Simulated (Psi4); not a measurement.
# SnH4 (SMILES [H][Sn]([H])([H])[H]): FNO-CCSD(T)/def2-SVP (density fitting, core potential, occ tolerance 0.0001)

Aim: the energy change on altering one bond length of SnH4 at FNO-CCSD(T)/def2-SVP (density fitting, core potential, occ tolerance 0.0001), from 2 runs. 

Program for the calculation: Psi4 1.11.

### Step 1. The system as given

SnH4 has 5 atoms, charge 0, and is taken as a singlet. SMILES: `[H][Sn]([H])([H])[H]`. The shape comes from GFN2-xTB, which is rough for such elements, and wasn't checked as a minimum.

Bond lengths: Sn1–H2 1.639 Å, Sn1–H3 1.638 Å, Sn1–H4 1.639 Å, Sn1–H5 1.638 Å. Angles: H2–Sn1–H3 109.3°, H2–Sn1–H4 109.5°, H2–Sn1–H5 109.5°, H3–Sn1–H4 109.4°, H3–Sn1–H5 109.5°, H4–Sn1–H5 109.5°.

### Step 2. The energy at FNO-CCSD(T)/def2-SVP (density fitting, core potential, occ tolerance 0.0001)

Input file input.json:

```json
{
 "schema_name": "qcschema_input",
 "schema_version": 1,
 "molecule": {
  "schema_name": "qcschema_molecule",
  "schema_version": 2,
  "symbols": ["Sn", "H", "H", "H", "H"],
  "geometry": [-0.00187083, -0.00043464, -0.00090707, 0.02265782, -0.03490324, 3.09578713, 2.91148214, 0.02033345, -1.04855233, -1.47349505, 2.53616364, -0.99615023, -1.45877408, -2.52115921, -1.0501964],
  "molecular_charge": 0,
  "molecular_multiplicity": 1
 },
 "driver": "energy",
 "model": {
  "method": "fno-ccsd(t)",
  "basis": "def2-SVP"
 },
 "keywords": {
  "reference": "rhf",
  "scf_type": "df",
  "num_frozen_docc": 4,
  "occ_tolerance": 0.0001
 }
}
```

The run is started by

```
$ psi4 --qcschema input.json -n 1 --memory 1600MB
```

stdout:

```text
[...]
    !!!  WARNING: ECP capability is in beta. Please check occupations closely.  !!!
[...]
  Running in c1 symmetry.
[...]
  Nuclear repulsion =   29.608922113250667
[...]
  Multiplicity = 1
[...]
  Nalpha       = 13
  Nbeta        = 13
[...]
    Number of basis functions: 46
[...]
   @DF-RHF iter   1:  -215.61934575095992   -1.74758e+00   3.01089e-03 ADIIS/DIIS
[...]
   @DF-RHF iter   9:  -215.62687850754710   -8.52651e-13   1.41081e-09 DIIS
[...]
    Orbital Energies [Eh]
    ---------------------
    Doubly Occupied:
       1A     -5.856516     2A     -4.045522     3A     -4.045521
       4A     -4.045514     5A     -1.316159     6A     -1.316150
       7A     -1.316127     8A     -1.307989     9A     -1.307980
      10A     -0.694055    11A     -0.452117    12A     -0.451970
      13A     -0.451701
[...]
  @DF-RHF Final Energy:  -215.62687850754710
   => Energetics <=
    Nuclear Repulsion Energy =             29.6089221132506673
    One-Electron Energy =                -437.2569599863436451
    Two-Electron Energy =                 192.0211593655458557
    Total Energy =                       -215.6268785075471044
[...]
 Multipole Moments:
 ------------------------------------------------------------------------------------
     Multipole            Electronic (a.u.)      Nuclear  (a.u.)        Total (a.u.)
 ------------------------------------------------------------------------------------
 L = 1.  Multiply by 2.5417464519 to convert [e a0] to [Debye]
 Dipole X            :         -0.0100927            0.0073764           -0.0027163
 Dipole Y            :         -0.0025996            0.0017137           -0.0008858
 Dipole Z            :         -0.0050280            0.0035615           -0.0014664
 Magnitude           :                                                    0.0032115
[...]
      * MP2 total energy:                   -215.758830641218
[...]
      * MP2 total energy:                   -215.758830641218
[...]
      * MP3 total energy:                   -215.780563880186
[...]
      * CCSD total energy:                  -215.787158558247
[...]
      * CCSD(T) total energy                -215.790332074120
[...]
```

The result, in JSON:

```text
{
 "driver": "energy",
 "model": {
  "method": "fno-ccsd(t)",
  "basis": "def2-SVP"
 },
 "success": true,
 "return_result": -215.79033207412022,
 "properties": {
  "calcinfo_nbasis": 46,
  "calcinfo_nmo": 46,
  "calcinfo_nalpha": 13,
  "calcinfo_nbeta": 13,
  "calcinfo_natom": 5,
  "nuclear_repulsion_energy": 29.608922113250667,
  "return_energy": -215.79033207412022,
  "scf_one_electron_energy": -437.25695998634365,
  "scf_two_electron_energy": 192.02115936554586,
  "scf_dipole_moment": [-0.0027162949973907335, -0.0008858464384654541, -0.0014664414078138233],
  "scf_total_energy": -215.6268785075471,
  "scf_iterations": 9,
  "mp2_same_spin_correlation_energy": -0.021668179583589364,
  "mp2_opposite_spin_correlation_energy": -0.11028395408774977,
  "mp2_singles_energy": 0.0,
  "mp2_doubles_energy": -0.13195213367133912,
  "mp2_correlation_energy": -0.13195213367133912,
  "mp2_total_energy": -215.75883064121845,
  "ccsd_same_spin_correlation_energy": -0.023201766157909032,
  "ccsd_opposite_spin_correlation_energy": -0.13707828454206006,
  "ccsd_singles_energy": 0.0,
  "ccsd_doubles_energy": -0.1602800506999691,
  "ccsd_correlation_energy": -0.16028005069996903,
  "ccsd_total_energy": -215.78715855824709,
  "ccsd_iterations": 10,
  "ccsd_prt_pr_correlation_energy": -0.16345356657311494,
  "ccsd_prt_pr_total_energy": -215.79033207412022
 }
}
```

Run time: 2 s. Hardware: 1 thread of Intel Xeon 6975P-C (Granite Rapids), shared host; peak memory 0.22 GiB.

### Step 3. The distorted shape at the same level

Input file job.inp:

```
memory 1600 mb

molecule molecule1 {
  0 1
  Sn    -1.080144    -0.007923     0.387585
  H     -1.067164    -0.026163     2.026285
  H      1.540690     0.010760    -0.554870
  H     -1.858894     1.334387    -0.139075
  H     -1.851104    -1.341833    -0.167675
}

set {
  basis           def2-SVP
  reference       rhf
  scf_type        df
  num_frozen_docc 4
  occ_tolerance   0.0001
}

energy_value, wavefunction = energy("fno-ccsd(t)", return_wfn=True)
```

The run is started by

```
$ psi4 -n 1 job.inp job.out
```

job.out:

```text
[...]
    !!!  WARNING: ECP capability is in beta. Please check occupations closely.  !!!
[...]
  Running in c1 symmetry.
[...]
  Nuclear repulsion =   26.521948833311413
[...]
  Multiplicity = 1
[...]
  Nalpha       = 13
  Nbeta        = 13
[...]
    Number of basis functions: 46
[...]
   @DF-RHF iter   1:  -215.51843598444918   -1.80584e+00   2.67195e-03 ADIIS/DIIS
[...]
   @DF-RHF iter   9:  -215.52499677922401   -3.15481e-12   3.16179e-09 DIIS
[...]
    Orbital Energies [Eh]
    ---------------------
    Doubly Occupied:
       1A     -5.899941     2A     -4.090502     3A     -4.087707
       4A     -4.087699     5A     -1.357997     6A     -1.357975
       7A     -1.355407     8A     -1.350103     9A     -1.350096
      10A     -0.694069    11A     -0.477636    12A     -0.477471
      13A     -0.332016
[...]
  @DF-RHF Final Energy:  -215.52499677922401
   => Energetics <=
    Nuclear Repulsion Energy =             26.5219488333114128
    One-Electron Energy =                -430.2566557335443349
    Two-Electron Energy =                 188.2097101210089249
    Total Energy =                       -215.5249967792240113
[...]
 Multipole Moments:
 ------------------------------------------------------------------------------------
     Multipole            Electronic (a.u.)      Nuclear  (a.u.)        Total (a.u.)
 ------------------------------------------------------------------------------------
 L = 1.  Multiply by 2.5417464519 to convert [e a0] to [Debye]
 Dipole X            :         -2.6299299            1.6155084           -1.0144215
 Dipole Y            :         -0.0210306            0.0131776           -0.0078529
 Dipole Z            :          0.9377854           -0.5747246            0.3630609
 Magnitude           :                                                    1.0774627
[...]
      * MP2 total energy:                   -215.660915311733
[...]
      * MP2 total energy:                   -215.660915311733
[...]
      * MP3 total energy:                   -215.687222288609
[...]
      * CCSD total energy:                  -215.701791893379
[...]
      * CCSD(T) total energy                -215.707350669937
[...]
```

Wall time 2.1 s (1 thread of Intel Xeon 6975P-C (Granite Rapids), shared host); peak memory 0.22 GiB.

### Step 4. Summary of results

At FNO-CCSD(T)/def2-SVP (density fitting, core potential, occ tolerance 0.0001), 4 core orbitals frozen:

| quantity | value |
| --- | --- |
| first shape: total energy | -215.79033 Eh |
| first shape: HOMO energy (Hartree–Fock orbitals) | -12.29 eV |
| first shape: LUMO energy (Hartree–Fock orbitals) | 4.66 eV |
| first shape: HOMO–LUMO gap (Hartree–Fock orbitals) | 16.95 eV |
| first shape: correlation energy (4 core orbitals frozen) | -163.5 mEh |
| first shape: (T) correction | -3.17 mEh |
| first shape: T1 diagnostic | 0.008 |
| distorted shape: total energy | -215.70735 Eh |
| distorted shape: HOMO energy (Hartree–Fock orbitals) | -9.03 eV |
| distorted shape: LUMO energy (Hartree–Fock orbitals) | 0.52 eV |
| distorted shape: HOMO–LUMO gap (Hartree–Fock orbitals) | 9.56 eV |
| distorted shape: correlation energy (4 core orbitals frozen) | -182.4 mEh |
| distorted shape: (T) correction | -5.56 mEh |
| distorted shape: T1 diagnostic | 0.020 |
| energy change with the Sn1–H3 bond stretched from 1.638 to 2.785 Å | 2.258 eV |

**Reading.** One bond (distorted shape) is far stretched, which a spin-restricted single reference describes badly; perturbation theory on it can break down and give far too much correlation. With the Sn1–H3 bond stretched from 1.638 to 2.785 Å the energy rises by 2.26 eV (52 kcal/mol). The first shape isn't relaxed at this level, so the change isn't measured from a minimum. A restricted reference can't describe the breaking bond well at this length. The triples (first shape) make up 1.9 % of the correlation energy. The T1 diagnostic (distorted shape) of 0.020 is above the customary mark for such species, so a single reference may not serve. The triples (distorted shape) make up 3.0 % of the correlation energy.
